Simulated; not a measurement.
# CoIr3F: from a guess to a relaxed structure, part 2 of 2

The task: take a trial cell of CoIr3F to zero force and stress.

DFT PBE, scalar-relativistic, plane waves, PAW. The steps go on from the part before.

## (4) Full relaxation

The end of the coarse run is made exact in the group found at a tolerance of 0.06 Å and reduced to its primitive cell.

File input.yaml:

```yaml
crystal:
  lattice:
    - [4.2126118702, 0.0, 0.0]
    - [0.0, 4.2126118702, 0.0]
    - [0.0, 0.0, 4.2126118702]
  atoms:
    - { symbol: Co, position: [0.0, 0.0, 0.0], spin: -2.41 }
    - { symbol: Ir, position: [0.0, 0.5, 0.5], spin: -0.79 }
    - { symbol: Ir, position: [0.5, 0.0, 0.5], spin: -0.79 }
    - { symbol: Ir, position: [0.5, 0.5, 0.0], spin: -0.79 }
    - { symbol: F, position: [0.5, 0.5, 0.5], spin: -0.17 }
basis:
  ecutwfc: 420
kpoints:
  mp_grid: { grid: [10, 10, 10] }
hamiltonian:
  xc: pbe
scf:
  occupations: { method: gaussian, width: 0.1 }
output:
  forces: true
  stress: true
  eigenvalues: true
  populations: true
  write_density: true
  write_potential: true
  elf: true
  volumetric_format: npy
magnetization:
  spin_polarized: true
relax:
  adjacent_minimum: "off"
  f_tol: 0.01
  max_steps: 80
  cell: { stress_tol: 0.05 }
```

Started as:

```
> dft run input.yaml --threads 1 --pin off --max-ram 2048MiB --backend cpu --events-out ev --progress --plain --runs-dir out
```

The program printed, cut to the lines that bear on the results:

```text
Warning: RAYON_NUM_THREADS=1 ignored (pool sized by the plan → 1); use --threads N
[...]
Pseudopotentials: kind: paw
Pseudopotential: Co, paw, valence charge 17, recommended cutoff 420 eV (normal), Co.paw
Pseudopotential: Ir, paw, valence charge 17, recommended cutoff 420 eV (normal), Ir.paw
Pseudopotential: F, paw, valence charge 7, recommended cutoff 420 eV (normal), F.paw
Functional definition: PBE
[...]
Crystal: 5 atoms, lattice volume = 74.757 Å³
Basis set: ecut = 420 eV, 1419 PW (Γ), exchange–correlation on 60×60×60 points (8 copies of the dense FFT grid, shifted against one another)
Bands: 48, of which v1, the nominal top of the filled ones, is band 38 counted from 1 (37 counted from 0)
Symmetry: 48 space group operations
Space group: Pm-3m (ITA 221), of the structure as read, at distance tolerance 4.2e-5 Å
[...]
  cell:  # Å, volume = 74.3719 Å³
    - [4.205357225297626, -5.135813185032629e-34, 3.851859888774472e-34]
    - [3.851859888774472e-34, 4.205357225297626, -1.2839532962581572e-34]
    - [3.851859888774472e-34, -1.2839532962581572e-34, 4.205357225297626]
  atoms:
    - { symbol: Co, position: [-4.286080415939662e-37, -4.8218404657507695e-37, -5.952889464059738e-37] }
    - { symbol: Ir, position: [7.0244095676556296e-37, 0.49999999999999994, 0.49999999999999994] }
    - { symbol: Ir, position: [0.49999999999999994, 1.8751601808535102e-37, 0.49999999999999994] }
    - { symbol: Ir, position: [0.49999999999999994, 0.49999999999999994, 5.952889464541541e-38] }
    - { symbol: F, position: [0.49999999999999994, 0.49999999999999994, 0.49999999999999994] }
--- Löwdin populations: 5 sites ---
  site symbol       q [e]    m [muB]
     0     Co     16.4865    -2.1204
     1     Ir     16.8209    -0.4154
     2     Ir     16.8209    -0.4154
     3     Ir     16.8209    -0.4154
     4      F      7.3246    -0.0103
  spilling = 0.009685 (of n_electrons = 75.000000)
```

It took 2.4 min on 1 thread of Arm Neoverse V1, shared host; peak memory 0.57 GiB.

The steps of the relaxation:

| step | energy from step 1 (eV/cell) | largest force component (eV/Å) | pressure (GPa) | volume (Å³) |
| --- | --- | --- | --- | --- |
| 1 | 0.0000 | 0.0000 | -0.85 | 74.76 |
| 2 | -0.0016 | 0.0000 | 0.30 | 74.24 |
| 3 | -0.0015 | 0.0000 | 0.00 | 74.37 |
| 4 | -0.0010 | 0.0000 | -0.01 | 74.37 |

Step 1 is the start. Step 4 repeats the geometry before it on a plane-wave basis chosen anew for that cell, so its energy need not be comparable with the rows above.

|  | before | after | change |
| --- | --- | --- | --- |
| a (Å) | 4.213 | 4.205 | -0.2 % |
| b (Å) | 4.213 | 4.205 | -0.2 % |
| c (Å) | 4.213 | 4.205 | -0.2 % |
| volume (Å³/atom) | 14.95 | 14.87 | -0.5 % |
| shortest distance (Å) | 2.106 | 2.103 | -0.2 % |
| space group (0.01 Å) | Pm-3m | Pm-3m | same |

The run keeps the 48 symmetry operations of the start, so it could not have lowered the symmetry.

Per atom:

```csv
atom,moment in the atom's sphere (μB),Löwdin electrons
Co1,-2.17,16.49
Ir2,-0.32,16.82
Ir3,-0.32,16.82
Ir4,-0.32,16.82
F5,-0.01,7.32
```

The Löwdin counts miss 0.73 of the 75 electrons, which the atomic orbitals do not span, so they are no charges.

Density in a lattice plane of the grid's cell (edges 4.21 and 4.21 Å, at 0.500 of the third edge), which holds Ir and F.

Ten even steps from ' ' (0.10 e/Å³) to '@' (14.22 e/Å³):
```
                ::--++******++--::              
                ..::--==++==--::..              
                  ..::::::::::..                
                      ......                    
                                                
....                                          ..
--::::..              ......              ..::::
++==--::..          ..------..          ..::--==
****++--..        ..==**##**==..        ..--++**
****++==::        ::++%%@@%%++::        ::==++**
****++--..        ..==**##**==..        ..--++**
++==--::..          ..------..          ..::--==
--::::..              ......              ..::::
....                                          ..
                                                
                      ......                    
                  ..::::::::::..                
                ..::--==++==--::..              
                ::--++******++--::              
              ..::==++******++==::..            
```
Columns run along the first of these edges and rows up along the second, over one cell in 24 and 20 even steps from the bottom left corner. Atoms in the plane (fractional): Ir at (0.00, 0.50), Ir at (0.50, 0.00), F at (0.50, 0.50).

ELF in the same plane.

Values, 12 rows by 12 columns:
```
0.18 0.21 0.25 0.29 0.52 0.67 0.60 0.67 0.52 0.29 0.25 0.21
0.22 0.25 0.30 0.30 0.34 0.48 0.53 0.48 0.34 0.30 0.30 0.25
0.29 0.29 0.30 0.26 0.18 0.17 0.19 0.17 0.18 0.26 0.30 0.29
0.57 0.52 0.34 0.18 0.18 0.43 0.58 0.43 0.18 0.18 0.34 0.52
0.59 0.67 0.48 0.17 0.43 0.78 0.73 0.78 0.43 0.17 0.48 0.67
0.28 0.60 0.53 0.19 0.58 0.73 0.45 0.73 0.58 0.19 0.53 0.60
0.59 0.67 0.48 0.17 0.43 0.78 0.73 0.78 0.43 0.17 0.48 0.67
0.57 0.52 0.34 0.18 0.18 0.43 0.58 0.43 0.18 0.18 0.34 0.52
0.29 0.29 0.30 0.26 0.18 0.17 0.19 0.17 0.18 0.26 0.30 0.29
0.22 0.25 0.30 0.30 0.34 0.48 0.53 0.48 0.34 0.30 0.30 0.25
0.18 0.21 0.25 0.29 0.52 0.67 0.60 0.67 0.52 0.29 0.25 0.21
0.15 0.18 0.22 0.29 0.57 0.59 0.28 0.59 0.57 0.29 0.22 0.18
```
Columns run along the first of these edges and rows up along the second, over one cell in 12 and 12 even steps from the bottom left corner. Atoms in the plane (fractional): Ir at (0.00, 0.50), Ir at (0.50, 0.00), F at (0.50, 0.50).

Both are smooth fields of the valence electrons: close to the nuclei they are not physical.

Spin density (up less down) in a lattice plane of the grid's cell (edges 4.21 and 4.21 Å, at 0.500 of the third edge), which holds Ir and F.

Values in e/Å³, 12 rows by 12 columns:
```
 0.00  0.00  0.00 -0.02 -0.07 -0.10 -0.09 -0.10 -0.07 -0.02  0.00  0.00
 0.00  0.00  0.00  0.00 -0.03 -0.06 -0.07 -0.06 -0.03  0.00  0.00  0.00
-0.02 -0.02  0.00  0.00  0.00 -0.01 -0.02 -0.01  0.00  0.00  0.00 -0.02
-0.09 -0.07 -0.03  0.00  0.00  0.00  0.00  0.00  0.00  0.00 -0.03 -0.07
-0.12 -0.10 -0.06 -0.01  0.00  0.00 -0.01  0.00  0.00 -0.01 -0.06 -0.10
-0.13 -0.09 -0.07 -0.02  0.00 -0.01 -0.02 -0.01  0.00 -0.02 -0.07 -0.09
-0.12 -0.10 -0.06 -0.01  0.00  0.00 -0.01  0.00  0.00 -0.01 -0.06 -0.10
-0.09 -0.07 -0.03  0.00  0.00  0.00  0.00  0.00  0.00  0.00 -0.03 -0.07
-0.02 -0.02  0.00  0.00  0.00 -0.01 -0.02 -0.01  0.00  0.00  0.00 -0.02
 0.00  0.00  0.00  0.00 -0.03 -0.06 -0.07 -0.06 -0.03  0.00  0.00  0.00
 0.00  0.00  0.00 -0.02 -0.07 -0.10 -0.09 -0.10 -0.07 -0.02  0.00  0.00
 0.00  0.00  0.00 -0.02 -0.09 -0.12 -0.13 -0.12 -0.09 -0.02  0.00  0.00
```
Columns run along the first of these edges and rows up along the second, over one cell in 12 and 12 even steps from the bottom left corner. Atoms in the plane (fractional): Ir at (0.00, 0.50), Ir at (0.50, 0.00), F at (0.50, 0.50).

The highest ELF values outside the cores: 0.79 in the shell around F, 0.6 Å from F.

## (5) Changing settings: xc_grid 3, n_extra_bands 8

File input.yaml:

```yaml
crystal:
  lattice:
    - [4.2053572253, 0.0, 0.0]
    - [0.0, 4.2053572253, 0.0]
    - [0.0, 0.0, 4.2053572253]
  atoms:
    - { symbol: Co, position: [0.0, 0.0, 0.0], spin: -2.41 }
    - { symbol: Ir, position: [0.0, 0.5, 0.5], spin: -0.79 }
    - { symbol: Ir, position: [0.5, 0.0, 0.5], spin: -0.79 }
    - { symbol: Ir, position: [0.5, 0.5, 0.0], spin: -0.79 }
    - { symbol: F, position: [0.5, 0.5, 0.5], spin: -0.17 }
basis:
  ecutwfc: 420
  xc_grid: 3
kpoints:
  mp_grid: { grid: [10, 10, 10] }
hamiltonian:
  xc: pbe
scf:
  occupations: { method: gaussian, width: 0.1 }
  n_extra_bands: 8
output:
  forces: true
  eigenvalues: true
  stress: true
magnetization:
  spin_polarized: true
```

Started as:

```
> dft run input.yaml --threads 1 --pin off --max-ram 2048MiB --backend cpu --events-out ev --progress --plain --runs-dir out
```

The program printed, cut to the lines that bear on the results:

```text
Warning: the band count 46 (scf.n_extra_bands) hosts the net moment |M| = 4.9500 μB (N_el = 75) but caps the reachable moment at 2·n_bands − N_el = 17.0000 μB, below the 48 bands that the automatic rule leaves for it — a moment growing past the seed, or the majority channel's smearing [...]
Warning: RAYON_NUM_THREADS=1 ignored (pool sized by the plan → 1); use --threads N
scf.n_extra_bands = 8 over 38 filled bands (N_el = 75.0): the run solves 46 bands
[...]
[... 5 set-up lines as earlier in the session ...]
[...]
Crystal: 5 atoms, lattice volume = 74.372 Å³
Basis set: ecut = 420 eV, 1419 PW (Γ), exchange–correlation on 90×90×90 points (27 copies of the dense FFT grid, shifted against one another)
[...]
Magnetization: -3.2991 μB (35.8504 up, 39.1496 down)
Absolute magnetization: 3.4792 μB (∫|ρ↑−ρ↓|, with the PAW one-centre terms)
Spin contamination: 0.1119 ħ² per cell (⟨S²⟩ above its minimum at these occupations)
Per-site moments (μB) at R_I (Å): [(-2.167841056620127, 1.226625102170108), (-0.3184003535665486, 0.8673549277181252), (-0.318400353566549, 0.8673549277181252), (-0.31840035356654894, 0.8673549277181252), (-0.00949789232269803, 0.8673549277181252)]
Free energy (F): -41730.158398 eV
[...]
E sigma→0 (E₀):  -41730.136210 eV
Entropy (-TS):   -0.044377 eV (-8.875 meV/atom)
Fermi energy:    17.471462 eV
[...]
--- Forces (eV/Å), atoms counted from 1 ---
  atom   1  Co    -0.00000000    -0.00000000     0.00000000
  atom   2  Ir     0.00000000    -0.00000000    -0.00000000
  atom   3  Ir    -0.00000000    -0.00000000    -0.00000000
  atom   4  Ir     0.00000000     0.00000000     0.00000000
  atom   5  F      0.00000000     0.00000000    -0.00000000
[...]
--- Stress (GPa, compression-positive) ---
       -0.011862       0.000000       0.000000
        0.000000      -0.011862       0.000000
        0.000000       0.000000      -0.011862
  P = ⅓ Tr σ = -0.0119 GPa (-0.119 kbar)
--- Band table (eV; the first three rows and the last of 112) ---
[...]
```

Run time: 54 s. Hardware: 1 thread of Arm Neoverse V1, shared host; peak memory 0.58 GiB.

```csv
run,ending,energy change,pressure (GPa),gap (eV),abs. moment (μB),force (eV/Å),cycles,time
step 4,converged,0,0.0,0.00,3.48,0.00,-,2.4 min
variant,converged,0.0 meV/atom,0.0,0.00,3.48,0.00,17,54 s
```

Changing the numerical grids and band count hardly moves the energy: 0.0 meV/atom.

## (6) What came out

This closing draws on all 2 parts. Changes of volume or cell count from the first structure of part 1.

```
                                                              quantity                                                                      value
                                symmetry at the end (tolerance 0.05 Å)                                                space group Pm-3m (No. 221)
                                                     conventional cell  a = 4.205 Å, b = 4.205 Å, c = 4.205 Å, α = 90.00°, β = 90.00°, γ = 90.00°
                                                                volume                                                              14.87 Å³/atom
energy over the elements (uncorrected; H, N, O, F and Cl as molecules)                                                              +1.51 eV/atom
                                                       gap on the mesh                                                               none (metal)
                                                          total moment                                                              -3.30 μB/cell
```

In words: The space group Pm-3m (No. 221) is kept, and the volume per atom grows by 13.4 % from the first guess. With a positive formation energy it can't be a ground state. No finished test with a distortion of lower symmetry is shown, so the end may be a saddle point. Spin-orbit coupling is left out for Ir. Other magnetic orders were not searched.
